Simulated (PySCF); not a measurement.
# C4H7B: core binding energies at several levels of theory, part 2 of 3

PySCF 2.14.0. Atoms count from 0. Earlier steps stand in the parts before.

## 6. Core holes by ΔSCF: PBE, X2C

Job settings and geometry (Å):

```
{"job": {"kind": "xps", "xc": "PBE"}, "charge": 0, "multiplicity": 1}
B      2.425793     0.123734    -0.453260
C      0.950404     0.010936    -0.853783
C     -0.030108    -0.066426     0.083904
C     -1.448906    -0.159820    -0.192591
C     -2.384396    -0.222336     0.768165
H      3.308726     0.213639    -1.275889
H      2.716209     0.120965     0.723774
H      0.636843    -0.002644    -1.906072
H      0.257582    -0.057743     1.143677
H     -1.748737    -0.177932    -1.246809
H     -3.448702    -0.291672     0.530939
H     -2.108303    -0.206395     1.827244
```

Method: delta-SCF UKS PBE, pcX-2 on the ionised atom, pcseg-1 elsewhere, spin-free X2C.

Log:

```text
ground state, core basis on atom 0 (B), 136 functions
  cycle   1  E = -181.15314622  |g| = 4.16e-01
  cycle   2  E = -181.06741956  |g| = 6.50e-01
  cycle   3  E = -181.18475643  |g| = 2.76e-01
  cycle   4  E = -181.20957582  |g| = 3.40e-02
  cycle   5  E = -181.20975460  |g| = 2.53e-02
  cycle   6  E = -181.20993240  |g| = 8.21e-03
  cycle   7  E = -181.20995128  |g| = 2.32e-03
  cycle   8  E = -181.20995328  |g| = 2.79e-04
  E(ground) = -181.20973612 Eh
hole in B 1s of atom 0
  cycle   1  E = -173.63552176  |g| = 1.17e+00
  cycle   2  E = -171.57167883  |g| = 2.03e+00
  cycle   3  E = -173.66213415  |g| = 7.34e-01
  cycle   4  E = -173.89268336  |g| = 4.96e-01
  cycle   5  E = -174.05245638  |g| = 2.01e-01
  cycle   6  E = -174.06217270  |g| = 1.59e-01
  cycle   7  E = -174.07763790  |g| = 1.81e-02
  cycle   8  E = -174.07780363  |g| = 1.53e-02
  cycle   9  E = -174.07801074  |g| = 4.61e-03
  cycle  10  E = -174.07806675  |g| = 5.29e-03
  cycle  11  E = -174.07809271  |g| = 1.86e-03
  cycle  12  E = -174.07809590  |g| = 3.83e-04
  E(ion) = -174.07791165 Eh   <S^2> = 0.9170   hole on atom = 1.000   binding energy = 194.067 eV
ground state, core basis on atom 1 (C), 136 functions
  cycle   1  E = -181.21697458  |g| = 7.29e-02
  cycle   2  E = -181.21643228  |g| = 4.47e-02
  cycle   3  E = -181.21500159  |g| = 7.93e-02
  cycle   4  E = -181.21703779  |g| = 1.03e-02
  cycle   5  E = -181.21706782  |g| = 1.34e-03
  cycle   6  E = -181.21706798  |g| = 6.11e-04
  cycle   7  E = -181.21706919  |g| = 2.30e-04
  E(ground) = -181.21720448 Eh
hole in C 1s of atom 1
  cycle   1  E = -170.01589318  |g| = 1.53e+00
  cycle   2  E = -168.45227210  |g| = 2.26e+00
  cycle   3  E = -170.37686125  |g| = 6.15e-01
  cycle   4  E = -170.40605877  |g| = 5.35e-01
  cycle   5  E = -170.58549914  |g| = 1.44e-01
  cycle   6  E = -170.59515799  |g| = 6.63e-02
  cycle   7  E = -170.59746944  |g| = 1.55e-02
  cycle   8  E = -170.59759707  |g| = 4.14e-03
  cycle   9  E = -170.59760535  |g| = 1.59e-03
  cycle  10  E = -170.59760704  |g| = 5.13e-04
  cycle  11  E = -170.59760679  |g| = 1.62e-04
  E(ion) = -170.59772409 Eh   <S^2> = 0.7677   hole on atom = 1.000   binding energy = 288.971 eV
ground state, core basis on atom 2 (C), 136 functions
  cycle   1  E = -181.21778591  |g| = 7.52e-02
  cycle   2  E = -181.21690453  |g| = 5.99e-02
  cycle   3  E = -181.21621103  |g| = 7.51e-02
  cycle   4  E = -181.21786535  |g| = 1.35e-02
  cycle   5  E = -181.21792831  |g| = 2.30e-03
  cycle   6  E = -181.21792948  |g| = 4.86e-04
  E(ground) = -181.21787910 Eh
hole in C 1s of atom 2
  cycle   1  E = -169.97706144  |g| = 1.53e+00
  cycle   2  E = -167.46843521  |g| = 2.47e+00
  cycle   3  E = -170.09354199  |g| = 8.07e-01
  cycle   4  E = -170.46291844  |g| = 3.54e-01
  cycle   5  E = -170.30470185  |g| = 5.98e-01
  cycle   6  E = -170.53740478  |g| = 1.38e-01
  cycle   7  E = -170.54762340  |g| = 8.78e-02
  cycle   8  E = -170.55174245  |g| = 2.18e-02
  cycle   9  E = -170.55201275  |g| = 7.72e-03
  cycle  10  E = -170.55206215  |g| = 2.09e-03
  cycle  11  E = -170.55206977  |g| = 1.08e-03
  cycle  12  E = -170.55207354  |g| = 4.29e-04
  E(ion) = -170.55210547 Eh   <S^2> = 0.7803   hole on atom = 1.000   binding energy = 290.230 eV
ground state, core basis on atom 3 (C), 136 functions
  cycle   1  E = -181.21828482  |g| = 7.38e-02
  cycle   2  E = -181.21812054  |g| = 3.13e-02
  cycle   3  E = -181.21781762  |g| = 4.55e-02
  cycle   4  E = -181.21830008  |g| = 1.37e-02
  cycle   5  E = -181.21836279  |g| = 1.52e-03
  cycle   6  E = -181.21836121  |g| = 5.61e-04
  cycle   7  E = -181.21836245  |g| = 1.10e-04
  E(ground) = -181.21821778 Eh
hole in C 1s of atom 3
  cycle   1  E = -169.98416676  |g| = 1.53e+00
  cycle   2  E = -166.75508211  |g| = 2.56e+00
  cycle   3  E = -169.64316873  |g| = 1.06e+00
  cycle   4  E = -170.46471909  |g| = 3.85e-01
  cycle   5  E = -170.49394473  |g| = 3.28e-01
  cycle   6  E = -170.54700492  |g| = 9.27e-02
  cycle   7  E = -170.55220482  |g| = 2.82e-02
  cycle   8  E = -170.55255671  |g| = 1.47e-02
  cycle   9  E = -170.55266581  |g| = 5.03e-03
  cycle  10  E = -170.55268381  |g| = 1.18e-03
  cycle  11  E = -170.55268752  |g| = 8.64e-04
  cycle  12  E = -170.55268913  |g| = 2.38e-04
  E(ion) = -170.55265163 Eh   <S^2> = 0.7757   hole on atom = 1.000   binding energy = 290.225 eV
ground state, core basis on atom 4 (C), 136 functions
  cycle   1  E = -181.21720378  |g| = 7.50e-02
  cycle   2  E = -181.21610485  |g| = 6.54e-02
  cycle   3  E = -181.21553995  |g| = 7.71e-02
  cycle   4  E = -181.21729767  |g| = 1.43e-02
  cycle   5  E = -181.21735933  |g| = 1.58e-03
  cycle   6  E = -181.21735936  |g| = 5.35e-04
  cycle   7  E = -181.21736023  |g| = 9.95e-05
  E(ground) = -181.21748309 Eh
hole in C 1s of atom 4
  cycle   1  E = -169.98435714  |g| = 1.52e+00
  cycle   2  E = -167.47923017  |g| = 2.34e+00
  cycle   3  E = -169.90436431  |g| = 9.14e-01
  cycle   4  E = -170.42194900  |g| = 5.16e-01
  cycle   5  E = -170.53511410  |g| = 2.64e-01
  cycle   6  E = -170.56498001  |g| = 1.01e-01
  cycle   7  E = -170.57007216  |g| = 4.70e-02
  cycle   8  E = -170.57141049  |g| = 5.40e-03
  cycle   9  E = -170.57142997  |g| = 1.60e-03
  cycle  10  E = -170.57143149  |g| = 8.16e-04
  cycle  11  E = -170.57143247  |g| = 4.78e-04
  E(ion) = -170.57153850 Eh   <S^2> = 0.7735   hole on atom = 1.000   binding energy = 289.691 eV
```

It took 16 s on 1 thread of Arm Neoverse V2, shared host; peak memory 0.46 GiB.

The holes in one table. −ε is the ground-state orbital energy:

```csv
hole,stands for,environment,ΔSCF (eV),−ε (eV),⟨S²⟩
B1s on B0,B0,"boron bonded to C, 2 H",194.07 (doubtful),176.7,0.917
C1s on C1,C1,alkene CH,288.97,268.9,0.768
C1s on C2,C2,alkene CH,290.23,270.0,0.780
C1s on C3,C3,alkene CH,290.22,269.8,0.776
C1s on C4,C4,terminal =CH2 carbon,289.69,269.8,0.774
```

Doubtful: the ion did not converge, its hole moved, or its ⟨S²⟩ is well above 0.75.

## 7. X-ray photoelectron lines: HF, X2C

Settings changed since step 6:

```diff
@@ -1,2 +1,2 @@
-{"job": {"kind": "xps", "xc": "PBE"}, "charge": 0, "multiplicity": 1}
+{"job": {"kind": "xps", "xc": "HF"}, "charge": 0, "multiplicity": 1}
 B      2.425793     0.123734    -0.453260
```

With the program's defaults for keys left out, this is: delta-SCF UKS HF, pcX-2 on the ionised atom, pcseg-1 elsewhere, spin-free X2C.

Log:

```text
ground state, core basis on atom 0 (B), 136 functions
  cycle   1  E = -180.14219094  |g| = 4.03e-01
  cycle   2  E = -180.20419178  |g| = 1.50e-01
  cycle   3  E = -180.21086402  |g| = 6.90e-02
  cycle   4  E = -180.21247573  |g| = 1.04e-02
  cycle   5  E = -180.21252425  |g| = 3.54e-03
  cycle   6  E = -180.21253364  |g| = 1.28e-03
  cycle   7  E = -180.21253564  |g| = 6.70e-04
  cycle   8  E = -180.21253593  |g| = 2.12e-04
  E(ground) = -180.21253593 Eh
hole in B 1s of atom 0
  cycle   1  E = -172.61930416  |g| = 1.14e+00
  cycle   2  E = -172.72054076  |g| = 7.67e-01
  cycle   3  E = -173.00950647  |g| = 2.16e-01
  cycle   4  E = -173.03879836  |g| = 4.20e-02
  cycle   5  E = -173.04153461  |g| = 2.43e-02
  cycle   6  E = -173.04349241  |g| = 2.08e-02
  cycle   7  E = -173.04503376  |g| = 2.07e-02
  cycle   8  E = -173.04545371  |g| = 2.10e-02
  cycle   9  E = -173.03929168  |g| = 1.88e-02
  cycle  10  E = -173.03765771  |g| = 1.98e-02
  cycle  11  E = -173.03765590  |g| = 1.10e-02
  cycle  12  E = -173.03794852  |g| = 5.80e-03
  cycle  13  E = -173.03805363  |g| = 4.32e-03
  cycle  14  E = -173.03811329  |g| = 3.35e-03
  cycle  15  E = -173.03817758  |g| = 2.30e-03
  cycle  16  E = -173.03824507  |g| = 1.31e-03
  cycle  17  E = -173.03825588  |g| = 8.27e-04
  cycle  18  E = -173.03825811  |g| = 4.60e-04
  E(ion) = -173.03825811 Eh   <S^2> = 0.8888   hole on atom = 1.000   binding energy = 195.222 eV
ground state, core basis on atom 1 (C), 136 functions
  cycle   1  E = -180.22174641  |g| = 2.60e-02
  cycle   2  E = -180.22181708  |g| = 3.77e-03
  cycle   3  E = -180.22182181  |g| = 1.95e-03
  cycle   4  E = -180.22182288  |g| = 4.16e-04
  E(ground) = -180.22182288 Eh
hole in C 1s of atom 1
  cycle   1  E = -169.00554308  |g| = 1.50e+00
  cycle   2  E = -169.30890531  |g| = 8.93e-01
  cycle   3  E = -169.58254039  |g| = 1.23e-01
  cycle   4  E = -169.59055066  |g| = 3.09e-02
  cycle   5  E = -169.59162785  |g| = 1.82e-02
  cycle   6  E = -169.59245516  |g| = 9.93e-03
  cycle   7  E = -169.59281433  |g| = 6.64e-03
  cycle   8  E = -169.59304592  |g| = 5.05e-03
  cycle   9  E = -169.59322277  |g| = 3.89e-03
  cycle  10  E = -169.59334432  |g| = 3.56e-03
  cycle  11  E = -169.59350712  |g| = 3.15e-03
  cycle  12  E = -169.59375319  |g| = 2.25e-03
  cycle  13  E = -169.59386737  |g| = 9.09e-04
  cycle  14  E = -169.59387330  |g| = 4.48e-04
  E(ion) = -169.59387330 Eh   <S^2> = 0.9281   hole on atom = 1.000   binding energy = 289.201 eV
ground state, core basis on atom 2 (C), 136 functions
  cycle   1  E = -180.22244515  |g| = 2.70e-02
  cycle   2  E = -180.22252457  |g| = 6.60e-03
  cycle   3  E = -180.22253369  |g| = 3.71e-03
  cycle   4  E = -180.22253713  |g| = 4.11e-04
  E(ground) = -180.22253713 Eh
hole in C 1s of atom 2
  cycle   1  E = -168.95174994  |g| = 1.49e+00
  cycle   2  E = -169.22370442  |g| = 9.35e-01
  cycle   3  E = -169.51893207  |g| = 1.46e-01
  cycle   4  E = -169.52974483  |g| = 4.47e-02
  cycle   5  E = -169.53153715  |g| = 2.60e-02
  cycle   6  E = -169.53364385  |g| = 2.26e-02
  cycle   7  E = -169.53576715  |g| = 2.21e-02
  cycle   8  E = -169.53689139  |g| = 2.22e-02
  cycle   9  E = -169.53451556  |g| = 2.14e-02
  cycle  10  E = -169.52731592  |g| = 2.05e-02
[... 30 cycles left out ...]
  cycle  41  E = -169.52646493  |g| = 1.09e-02
  cycle  42  E = -169.52641248  |g| = 1.06e-02
  cycle  43  E = -169.52637556  |g| = 1.03e-02
  cycle  44  E = -169.52700935  |g| = 1.29e-02
  cycle  45  E = -169.52685085  |g| = 1.29e-02
  cycle  46  E = -169.52307506  |g| = 1.46e-02
  cycle  47  E = -169.52606927  |g| = 9.72e-03
  cycle  48  E = -169.52599886  |g| = 9.46e-03
  cycle  49  E = -169.52590021  |g| = 9.16e-03
  cycle  50  E = -169.52576653  |g| = 8.65e-03
hole again with damping 0.5
  cycle   1  E = -168.95174994  |g| = 1.49e+00
  cycle   2  E = -169.22370442  |g| = 9.35e-01
  cycle   3  E = -169.52375577  |g| = 1.10e-01
  cycle   4  E = -169.52843626  |g| = 4.78e-02
  cycle   5  E = -169.52983290  |g| = 3.46e-02
  cycle   6  E = -169.53174429  |g| = 2.53e-02
  cycle   7  E = -169.53363804  |g| = 2.30e-02
  cycle   8  E = -169.53613162  |g| = 2.21e-02
  cycle   9  E = -169.53714698  |g| = 2.23e-02
  cycle  10  E = -169.53481247  |g| = 2.14e-02
[... 60 cycles left out ...]
  cycle  71  E = -169.52516981  |g| = 7.26e-03
  cycle  72  E = -169.52529095  |g| = 7.03e-03
  cycle  73  E = -169.52485035  |g| = 7.24e-03
  cycle  74  E = -169.52227491  |g| = 1.56e-02
  cycle  75  E = -169.52446871  |g| = 7.28e-03
  cycle  76  E = -169.52596165  |g| = 6.41e-03
  cycle  77  E = -169.52360419  |g| = 1.06e-02
  cycle  78  E = -169.52327220  |g| = 1.18e-02
  cycle  79  E = -169.51894955  |g| = 2.64e-02
  cycle  80  E = -169.51644932  |g| = 3.44e-02
hole again, all orbitals by overlap
  cycle   1  E = -168.95174994  |g| = 1.49e+00
  cycle   2  E = -169.22370442  |g| = 9.35e-01
  cycle   3  E = -169.52375577  |g| = 1.10e-01
  cycle   4  E = -169.52843626  |g| = 4.78e-02
  cycle   5  E = -169.52983290  |g| = 3.46e-02
  cycle   6  E = -169.53174429  |g| = 2.53e-02
  cycle   7  E = -169.53363804  |g| = 2.30e-02
  cycle   8  E = -169.53613162  |g| = 2.21e-02
  cycle   9  E = -169.53714698  |g| = 2.23e-02
  cycle  10  E = -169.53481247  |g| = 2.14e-02
[... 60 cycles left out ...]
  cycle  71  E = -169.52516981  |g| = 7.26e-03
  cycle  72  E = -169.52529095  |g| = 7.03e-03
  cycle  73  E = -169.52485035  |g| = 7.24e-03
  cycle  74  E = -169.52227491  |g| = 1.56e-02
  cycle  75  E = -169.52446871  |g| = 7.28e-03
  cycle  76  E = -169.52596165  |g| = 6.41e-03
  cycle  77  E = -169.52360419  |g| = 1.06e-02
  cycle  78  E = -169.52327220  |g| = 1.18e-02
  cycle  79  E = -169.51894955  |g| = 2.64e-02
  cycle  80  E = -169.51644932  |g| = 3.44e-02
  E(ion) = -169.51644932 Eh   <S^2> = 1.4237   hole on atom = 1.000   binding energy = 291.327 eV
ground state, core basis on atom 3 (C), 136 functions
  cycle   1  E = -180.22315806  |g| = 2.78e-02
  cycle   2  E = -180.22325362  |g| = 5.10e-03
  cycle   3  E = -180.22326202  |g| = 2.36e-03
  cycle   4  E = -180.22326369  |g| = 5.43e-04
  cycle   5  E = -180.22326396  |g| = 1.75e-04
  E(ground) = -180.22326396 Eh
hole in C 1s of atom 3
  cycle   1  E = -168.96717674  |g| = 1.50e+00
  cycle   2  E = -169.26827654  |g| = 8.80e-01
  cycle   3  E = -169.52716588  |g| = 1.38e-01
  cycle   4  E = -169.53636519  |g| = 4.03e-02
  cycle   5  E = -169.53772152  |g| = 2.27e-02
  cycle   6  E = -169.53916407  |g| = 1.84e-02
  cycle   7  E = -169.54057076  |g| = 1.64e-02
  cycle   8  E = -169.54226096  |g| = 1.57e-02
  cycle   9  E = -169.54395288  |g| = 1.49e-02
  cycle  10  E = -169.54539431  |g| = 1.46e-02
  cycle  11  E = -169.54661914  |g| = 1.44e-02
  cycle  12  E = -169.54690629  |g| = 1.43e-02
  cycle  13  E = -169.54772876  |g| = 2.94e-02
  cycle  14  E = -169.55095651  |g| = 6.84e-03
  cycle  15  E = -169.54958668  |g| = 1.11e-02
  cycle  16  E = -169.55114735  |g| = 2.69e-03
  cycle  17  E = -169.55117313  |g| = 7.90e-04
  cycle  18  E = -169.55117449  |g| = 5.29e-04
  cycle  19  E = -169.55117596  |g| = 7.58e-05
  E(ion) = -169.55117596 Eh   <S^2> = 1.4103   hole on atom = 1.000   binding energy = 290.402 eV
ground state, core basis on atom 4 (C), 136 functions
  cycle   1  E = -180.22145997  |g| = 2.49e-02
  cycle   2  E = -180.22151394  |g| = 6.26e-03
  cycle   3  E = -180.22152214  |g| = 3.41e-03
  cycle   4  E = -180.22152495  |g| = 4.33e-04
  E(ground) = -180.22152495 Eh
hole in C 1s of atom 4
  cycle   1  E = -168.96300121  |g| = 1.49e+00
  cycle   2  E = -169.26126223  |g| = 9.13e-01
  cycle   3  E = -169.54659526  |g| = 1.24e-01
  cycle   4  E = -169.55606180  |g| = 3.74e-02
  cycle   5  E = -169.55769235  |g| = 2.24e-02
  cycle   6  E = -169.55909205  |g| = 1.37e-02
  cycle   7  E = -169.55974174  |g| = 1.11e-02
  cycle   8  E = -169.56034520  |g| = 9.89e-03
  cycle   9  E = -169.56119006  |g| = 8.86e-03
  cycle  10  E = -169.56165878  |g| = 8.61e-03
  cycle  11  E = -169.56206753  |g| = 8.53e-03
  cycle  12  E = -169.56329002  |g| = 7.44e-03
  cycle  13  E = -169.56398210  |g| = 8.91e-03
  cycle  14  E = -169.56376375  |g| = 6.35e-03
  cycle  15  E = -169.56445941  |g| = 1.06e-03
  cycle  16  E = -169.56446451  |g| = 8.94e-04
  cycle  17  E = -169.56447095  |g| = 3.77e-04
  E(ion) = -169.56447095 Eh   <S^2> = 1.1888   hole on atom = 1.000   binding energy = 289.993 eV
```

It took 44 s on 1 thread of Arm Neoverse V2, shared host; peak memory 0.46 GiB.

Why it failed: The run did not converge. Numbers from the part that failed are no properties of the molecule.

## 8. Core holes by ΔSCF: SCAN, X2C

Settings changed since step 7:

```diff
@@ -1,2 +1,2 @@
-{"job": {"kind": "xps", "xc": "HF"}, "charge": 0, "multiplicity": 1}
+{"job": {"kind": "xps", "basis": "pcX-1"}, "charge": 0, "multiplicity": 1}
 B      2.425793     0.123734    -0.453260
```

Method: delta-SCF UKS SCAN, pcX-1 on the ionised atom, pcseg-1 elsewhere, spin-free X2C.

Log:

```text
ground state, core basis on atom 0 (B), 115 functions
  cycle   1  E = -181.30249241  |g| = 3.95e-01
  cycle   2  E = -181.26703370  |g| = 5.06e-01
  cycle   3  E = -181.33929780  |g| = 1.94e-01
  cycle   4  E = -181.35162370  |g| = 2.99e-02
  cycle   5  E = -181.35189700  |g| = 1.15e-02
  cycle   6  E = -181.35193512  |g| = 4.50e-03
  cycle   7  E = -181.35193876  |g| = 2.77e-03
  cycle   8  E = -181.35194010  |g| = 4.19e-04
  E(ground) = -181.36046086 Eh
hole in B 1s of atom 0
  cycle   1  E = -173.76091757  |g| = 1.15e+00
  cycle   2  E = -172.05888420  |g| = 1.84e+00
  cycle   3  E = -173.81432883  |g| = 6.88e-01
  cycle   4  E = -174.08558666  |g| = 3.77e-01
  cycle   5  E = -174.17620748  |g| = 1.59e-01
  cycle   6  E = -174.18632155  |g| = 1.05e-01
  cycle   7  E = -174.19397659  |g| = 2.85e-02
  cycle   8  E = -174.19490385  |g| = 2.51e-02
  cycle   9  E = -174.19579068  |g| = 1.31e-02
  cycle  10  E = -174.19615195  |g| = 7.11e-03
  cycle  11  E = -174.19622960  |g| = 5.35e-03
  cycle  12  E = -174.19625845  |g| = 3.13e-03
  cycle  13  E = -174.19629642  |g| = 2.15e-03
  cycle  14  E = -174.19631498  |g| = 8.90e-04
  cycle  15  E = -174.19631834  |g| = 4.86e-04
  E(ion) = -174.20425128 Eh   <S^2> = 1.1308   hole on atom = 1.000   binding energy = 194.730 eV
ground state, core basis on atom 1 (C), 115 functions
  cycle   1  E = -181.35320704  |g| = 3.48e-02
  cycle   2  E = -181.35242857  |g| = 6.15e-02
  cycle   3  E = -181.35340046  |g| = 1.34e-02
  cycle   4  E = -181.35345560  |g| = 5.96e-03
  cycle   5  E = -181.35346810  |g| = 1.29e-03
  cycle   6  E = -181.35346897  |g| = 3.82e-04
  E(ground) = -181.36140830 Eh
hole in C 1s of atom 1
  cycle   1  E = -170.12159023  |g| = 1.51e+00
  cycle   2  E = -169.00694957  |g| = 1.98e+00
  cycle   3  E = -170.51085974  |g| = 5.82e-01
  cycle   4  E = -170.59216547  |g| = 4.06e-01
  cycle   5  E = -170.69823990  |g| = 1.32e-01
  cycle   6  E = -170.70727482  |g| = 4.97e-02
  cycle   7  E = -170.70863943  |g| = 9.15e-03
  cycle   8  E = -170.70869936  |g| = 3.53e-03
  cycle   9  E = -170.70871140  |g| = 2.17e-03
  cycle  10  E = -170.70871736  |g| = 1.26e-03
  cycle  11  E = -170.70872071  |g| = 8.70e-04
  cycle  12  E = -170.70872249  |g| = 2.98e-04
  E(ion) = -170.71504593 Eh   <S^2> = 0.7821   hole on atom = 1.000   binding energy = 289.702 eV
ground state, core basis on atom 2 (C), 115 functions
  cycle   1  E = -181.35324981  |g| = 5.58e-02
  cycle   2  E = -181.34998180  |g| = 1.18e-01
  cycle   3  E = -181.35390780  |g| = 1.58e-02
  cycle   4  E = -181.35399271  |g| = 6.30e-03
  cycle   5  E = -181.35400268  |g| = 3.25e-03
  cycle   6  E = -181.35400654  |g| = 4.76e-04
  E(ground) = -181.36174529 Eh
hole in C 1s of atom 2
  cycle   1  E = -170.07675296  |g| = 1.51e+00
  cycle   2  E = -168.52632150  |g| = 2.14e+00
  cycle   3  E = -170.45215141  |g| = 5.70e-01
  cycle   4  E = -170.60239778  |g| = 3.00e-01
  cycle   5  E = -170.62134149  |g| = 2.39e-01
  cycle   6  E = -170.64848332  |g| = 1.17e-01
  cycle   7  E = -170.65787537  |g| = 2.92e-02
  cycle   8  E = -170.65860798  |g| = 9.72e-03
  cycle   9  E = -170.65891455  |g| = 8.89e-03
  cycle  10  E = -170.65919489  |g| = 8.21e-03
  cycle  11  E = -170.65946760  |g| = 7.55e-03
  cycle  12  E = -170.65994748  |g| = 5.90e-03
  cycle  13  E = -170.66017959  |g| = 3.42e-03
  cycle  14  E = -170.66022575  |g| = 2.12e-03
  cycle  15  E = -170.66020920  |g| = 2.64e-03
  cycle  16  E = -170.66023253  |g| = 5.51e-04
  cycle  17  E = -170.66023277  |g| = 5.97e-04
  cycle  18  E = -170.66023197  |g| = 5.65e-04
  cycle  19  E = -170.66023291  |g| = 2.07e-04
  E(ion) = -170.66632909 Eh   <S^2> = 0.9623   hole on atom = 1.000   binding energy = 291.037 eV
ground state, core basis on atom 3 (C), 115 functions
  cycle   1  E = -181.35362678  |g| = 4.67e-02
  cycle   2  E = -181.35254107  |g| = 7.68e-02
  cycle   3  E = -181.35402365  |g| = 1.75e-02
  cycle   4  E = -181.35411891  |g| = 6.60e-03
  cycle   5  E = -181.35413222  |g| = 1.09e-03
  cycle   6  E = -181.35413357  |g| = 4.39e-04
  E(ground) = -181.36190383 Eh
hole in C 1s of atom 3
  cycle   1  E = -170.08553263  |g| = 1.51e+00
  cycle   2  E = -167.38016119  |g| = 2.28e+00
  cycle   3  E = -169.74757724  |g| = 1.06e+00
  cycle   4  E = -170.63162602  |g| = 2.27e-01
  cycle   5  E = -170.63932881  |g| = 1.93e-01
  cycle   6  E = -170.65717354  |g| = 6.24e-02
  cycle   7  E = -170.65958624  |g| = 1.13e-02
  cycle   8  E = -170.65975257  |g| = 8.40e-03
  cycle   9  E = -170.65990462  |g| = 6.76e-03
  cycle  10  E = -170.66004893  |g| = 6.72e-03
  cycle  11  E = -170.66016394  |g| = 6.16e-03
  cycle  12  E = -170.66048390  |g| = 5.03e-03
  cycle  13  E = -170.66066016  |g| = 3.06e-03
  cycle  14  E = -170.66065572  |g| = 2.23e-03
  cycle  15  E = -170.66067732  |g| = 1.57e-03
  cycle  16  E = -170.66067892  |g| = 6.00e-04
  cycle  17  E = -170.66067953  |g| = 1.39e-04
  E(ion) = -170.66700946 Eh   <S^2> = 0.9104   hole on atom = 1.000   binding energy = 291.023 eV
ground state, core basis on atom 4 (C), 115 functions
  cycle   1  E = -181.35261844  |g| = 5.74e-02
  cycle   2  E = -181.34914801  |g| = 1.24e-01
  cycle   3  E = -181.35338382  |g| = 1.26e-02
  cycle   4  E = -181.35341953  |g| = 8.30e-03
  cycle   5  E = -181.35343824  |g| = 2.96e-03
  cycle   6  E = -181.35344035  |g| = 6.02e-04
  cycle   7  E = -181.35344138  |g| = 7.43e-05
  E(ground) = -181.36120087 Eh
hole in C 1s of atom 4
  cycle   1  E = -170.08600555  |g| = 1.50e+00
  cycle   2  E = -168.14098369  |g| = 2.08e+00
  cycle   3  E = -170.14718443  |g| = 8.16e-01
  cycle   4  E = -170.57103570  |g| = 4.38e-01
  cycle   5  E = -170.65593547  |g| = 2.08e-01
  cycle   6  E = -170.67660867  |g| = 7.21e-02
  cycle   7  E = -170.67928163  |g| = 2.69e-02
  cycle   8  E = -170.67976191  |g| = 5.55e-03
  cycle   9  E = -170.67981643  |g| = 3.51e-03
  cycle  10  E = -170.67984744  |g| = 2.90e-03
  cycle  11  E = -170.67987053  |g| = 2.14e-03
  cycle  12  E = -170.67989816  |g| = 1.40e-03
  cycle  13  E = -170.67990972  |g| = 6.24e-04
  cycle  14  E = -170.67991160  |g| = 3.44e-04
  E(ion) = -170.68679057 Eh   <S^2> = 0.8098   hole on atom = 1.000   binding energy = 290.465 eV
```

Wall time 24 s (1 thread of Arm Neoverse V2, shared host); peak memory 0.46 GiB.

The holes in one table. −ε is the ground-state orbital energy:

```csv
hole,stands for,environment,ΔSCF (eV),−ε (eV),⟨S²⟩
B1s on B0,B0,"boron bonded to C, 2 H",194.73 (doubtful),179.6,1.131
C1s on C1,C1,alkene CH,289.70,273.3,0.782
C1s on C2,C2,alkene CH,291.04 (doubtful),274.5,0.962
C1s on C3,C3,alkene CH,291.02 (doubtful),274.3,0.910
C1s on C4,C4,terminal =CH2 carbon,290.47,274.2,0.810
```

Doubtful: the ion did not converge, its hole moved, or its ⟨S²⟩ is well above 0.75.

(Part 2 of 3 ends here.)
